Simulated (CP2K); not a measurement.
# CH4BNO (SMILES [H]/N=C/OB): GFN2-xTB

Aim: the energy difference between two shapes of CH4BNO at GFN2-xTB, from 2 runs. 

The calculation is run with CP2K 2026.2.

### 1 The system as given

CH4BNO: 8 atoms, total charge 0, spin state singlet. SMILES: `[H]/N=C/OB`. The coordinates come from a GFN2-xTB relaxation. This is one conformer, not always the lowest.

Bond lengths: B1–O2 1.348 Å, O2–C3 1.339 Å, C3–N4 1.251 Å, B1–H5 1.172 Å, B1–H6 1.171 Å, C3–H7 1.102 Å, N4–H8 1.013 Å. Angles: B1–O2–C3 126.7°, O2–C3–N4 123.7°, O2–B1–H5 122.7°, O2–B1–H6 113.9°, O2–C3–H7 109.9°, N4–C3–H7 126.4°, C3–N4–H8 115.7°, H5–B1–H6 123.4°.

### 2 Energy and forces at GFN2-xTB

File molecule.xyz:

```xyz
8

B     -0.673490     1.324860    -0.199600
O      0.454460     0.720310     0.224820
C      0.696440    -0.596800     0.247330
N     -0.129050    -1.460990    -0.124120
H     -1.593800     0.729250    -0.613590
H     -0.646380     2.492170    -0.116190
H      1.710290    -0.785660     0.635600
H      0.181520    -2.423140    -0.054250
```

File calc.inp:

```
&GLOBAL
 PROJECT calc
 RUN_TYPE ENERGY_FORCE
 PRINT_LEVEL MEDIUM
&END GLOBAL

&FORCE_EVAL
 METHOD Quickstep
 &DFT
  &QS
   METHOD XTB
   EPS_DEFAULT 1.0E-10
   &XTB
    GFN_TYPE TBLITE
    &TBLITE
     METHOD GFN2
    &END TBLITE
    CHECK_ATOMIC_CHARGES F
   &END XTB
  &END QS
  ! isolated system
  &POISSON
   PERIODIC NONE
   POISSON_SOLVER ANALYTIC
  &END POISSON
  ! self-consistent field
  &SCF
   SCF_GUESS ATOMIC
   EPS_SCF 1.0E-06
   MAX_SCF 150
   ADDED_MOS 4
   &DIAGONALIZATION
    ALGORITHM STANDARD
   &END DIAGONALIZATION
   &MIXING
    METHOD DIRECT_P_MIXING
    ALPHA 0.4
   &END MIXING
   &SMEAR ON
    METHOD FERMI_DIRAC
    ELECTRONIC_TEMPERATURE [K] 300
   &END SMEAR
  &END SCF
  ! extra output
  &PRINT
   &MOMENTS
    PERIODIC F
    REFERENCE COM
    MAX_MOMENT 1
   &END MOMENTS
   &MO ON
    ENERGIES T
    OCCUPATION_NUMBERS T
    NDIGITS 6
    &EACH
     QS_SCF 0
    &END EACH
    ADD_LAST NUMERIC
   &END MO
   &HIRSHFELD OFF
   &END HIRSHFELD
  &END PRINT
 &END DFT
 &SUBSYS
  &CELL
   ABC 15.3 16.9 13.2
   PERIODIC NONE
  &END CELL
  &TOPOLOGY
   COORD_FILE_NAME molecule.xyz
   COORD_FILE_FORMAT XYZ
   &CENTER_COORDINATES
   &END CENTER_COORDINATES
  &END TOPOLOGY
 &END SUBSYS
 ! extra output
 &PRINT
  &FORCES ON
  &END FORCES
 &END PRINT
&END FORCE_EVAL
```

Command:

```
OMP_NUM_THREADS=1 cp2k.psmp calc.inp > calc.out
```

Output:

```text
CP2K| version string:                                       CP2K version 2026.2
[...]
 GLOBAL| Method name                                                        CP2K
[...]
 GLOBAL| Run type                                                   ENERGY_FORCE
[...]
                             - Atoms:                                          8
[...]
                             - Spherical basis functions:                     20
[...]
 Number of electrons:                                                         22
[...]
  *** SCF run converged in    19 steps ***
[...]
  Fermi energy:                                                -0.30156899385161
[...]
 TB_DIPOLE| Moment [Debye]          0.39301396      -0.27014434       0.13099946
 TB_DIPOLE| Derivative [a.u.]       0.00000000       0.00000000       0.00000000
[...]
 ENERGY| Total FORCE_EVAL ( QS ) energy [hartree]            -12.409128747074899
 FORCES| Atomic forces [hartree/bohr]
 FORCES|   Atom     x               y               z               |f|
 FORCES|      1 -6.94372126E-05 -2.74575693E-07  2.38693701E-05   7.34258041E-05
 FORCES|      2  8.06332180E-05 -1.74477177E-04  9.43642464E-05   2.14122891E-04
 FORCES|      3 -1.22248192E-04  3.23774863E-04 -1.57840649E-04   3.80379354E-04
 FORCES|      4  2.39848534E-05 -7.46491757E-05  8.19804102E-05   1.13439677E-04
 FORCES|      5  6.02396345E-05 -1.02611378E-05 -3.06169541E-05   6.83483898E-05
 FORCES|      6  2.46495969E-05 -1.75576874E-05 -9.91858186E-06   3.18473434E-05
 FORCES|      7 -5.11447788E-06 -5.20408051E-05 -3.84342217E-06   5.24325774E-05
 FORCES|      8  7.29257994E-06  5.48569655E-06  2.00558077E-06   9.34328331E-06
 FORCES| Sum     1.87141765E-16 -1.57839508E-16  3.42514713E-17
 FORCES| Total atomic force                                       2.47201363E-16
[...]
```

It took 1.2 s on 1 thread of Intel Xeon Platinum 8488C (Sapphire Rapids), shared host; peak memory 0.18 GiB.

### 3 The distorted shape

File molecule.xyz:

```xyz
8

B     -0.678708     1.331981    -0.184422
O      0.434670     0.728438     0.196082
C      0.727864    -0.618548     0.223817
N     -0.119098    -1.478044    -0.135322
H     -1.597895     0.709025    -0.613484
H     -0.648021     2.511996    -0.124979
H      1.681888    -0.811755     0.615880
H      0.183455    -2.445979    -0.057691
```

File job.inp:

```
&GLOBAL
   PROJECT job
   RUN_TYPE ENERGY_FORCE
   PRINT_LEVEL MEDIUM
&END GLOBAL

&FORCE_EVAL
   METHOD QUICKSTEP
   &DFT
      &QS
         METHOD XTB
         EPS_DEFAULT 1.0E-10
         &XTB
            GFN_TYPE TBLITE
            &TBLITE
               METHOD GFN2
            &END TBLITE
            CHECK_ATOMIC_CHARGES F
         &END XTB
      &END QS
      &POISSON
         PERIODIC NONE
         POISSON_SOLVER ANALYTIC
      &END POISSON
      &SCF
         SCF_GUESS ATOMIC
         EPS_SCF 1.0E-06
         MAX_SCF 150
         ADDED_MOS 4
         &DIAGONALIZATION
            ALGORITHM STANDARD
         &END DIAGONALIZATION
         &MIXING
            METHOD DIRECT_P_MIXING
            ALPHA 0.4
         &END MIXING
         &SMEAR ON
            METHOD FERMI_DIRAC
            ELECTRONIC_TEMPERATURE [K] 300
         &END SMEAR
      &END SCF
      ! extra output
      &PRINT
         &MOMENTS
            PERIODIC F
            REFERENCE COM
            MAX_MOMENT 1
         &END MOMENTS
         &MO ON
            ENERGIES T
            OCCUPATION_NUMBERS T
            NDIGITS 6
            &EACH
               QS_SCF 0
            &END EACH
            ADD_LAST NUMERIC
         &END MO
         &HIRSHFELD OFF
         &END HIRSHFELD
      &END PRINT
   &END DFT
   ! atoms, cell and kinds
   &SUBSYS
      ! vacuum box
      &CELL
         ABC 15.3 17 13.2
         PERIODIC NONE
      &END CELL
      &TOPOLOGY
         COORD_FILE_NAME molecule.xyz
         COORD_FILE_FORMAT XYZ
         &CENTER_COORDINATES
         &END CENTER_COORDINATES
      &END TOPOLOGY
   &END SUBSYS
   &PRINT
      &FORCES ON
      &END FORCES
   &END PRINT
&END FORCE_EVAL
```

Command:

```
OMP_NUM_THREADS=1 cp2k.psmp -i job.inp > job.out 2>&1
```

Output:

```text
CP2K| version string:                                       CP2K version 2026.2
[...]
 GLOBAL| Method name                                                        CP2K
[...]
 GLOBAL| Run type                                                   ENERGY_FORCE
[...]
                             - Atoms:                                          8
[...]
                             - Spherical basis functions:                     20
[...]
 Number of electrons:                                                         22
[...]
  *** SCF run converged in    15 steps ***
[...]
  Fermi energy:                                                -0.30343812951953
[...]
 TB_DIPOLE| Moment [Debye]          0.63624697      -0.52850263       0.25187660
 TB_DIPOLE| Derivative [a.u.]       0.00000000       0.00000000       0.00000000
[...]
 ENERGY| Total FORCE_EVAL ( QS ) energy [hartree]            -12.405562992547953
 FORCES| Atomic forces [hartree/bohr]
 FORCES|   Atom     x               y               z               |f|
 FORCES|      1 -1.63818228E-02  1.42481628E-03 -1.07422022E-02   1.96415154E-02
 FORCES|      2  2.54732706E-02 -2.42552500E-02  8.07969865E-03   3.60899736E-02
 FORCES|      3 -4.69225429E-02  1.66834990E-02 -1.25587052E-02   5.13593735E-02
 FORCES|      4  7.28522484E-03  4.24541280E-03  1.72045108E-03   8.60569478E-03
 FORCES|      5  2.98096687E-03  5.83194230E-03  3.11770162E-03   7.25381126E-03
 FORCES|      6 -6.35537309E-04 -5.19360936E-03  9.72600794E-04   5.32197690E-03
 FORCES|      7  2.84892667E-02 -8.79231910E-04  9.85705155E-03   3.01591252E-02
 FORCES|      8 -2.88826100E-04  2.14242088E-03 -4.46596388E-04   2.20745013E-03
 FORCES| Sum     9.10729825E-17 -1.45283091E-16 -2.05998413E-18
 FORCES| Total atomic force                                       1.71480927E-16
[...]
```

Wall time 1.1 s (1 thread of Intel Xeon Platinum 8488C (Sapphire Rapids), shared host); peak memory 0.19 GiB.

### 4 Outcome

Level: GFN2-xTB.

| quantity | value |
| --- | --- |
| first shape: total energy | -12.40913 Eh |
| first shape: dipole moment (from atomic charges alone) | 0.49 D |
| first shape: HOMO energy | -10.83 eV |
| first shape: LUMO energy | -7.31 eV |
| first shape: HOMO–LUMO gap | 3.52 eV |
| first shape: largest force on an atom | 0.020 eV/Å |
| distorted shape: total energy | -12.40556 Eh |
| distorted shape: dipole moment (from atomic charges alone) | 0.86 D |
| distorted shape: HOMO energy | -10.93 eV |
| distorted shape: LUMO energy | -7.36 eV |
| distorted shape: HOMO–LUMO gap | 3.56 eV |
| distorted shape: largest force on an atom | 2.641 eV/Å |
| energy change with the atoms displaced | 0.097 eV |

In words: With the atoms displaced the energy rises by 0.10 eV (9.4 kJ/mol). The dipole (first shape) comes from point charges on the atoms alone, without atomic dipoles, so it is partial. The dipole (distorted shape) comes from point charges on the atoms alone, without atomic dipoles, so it is partial.
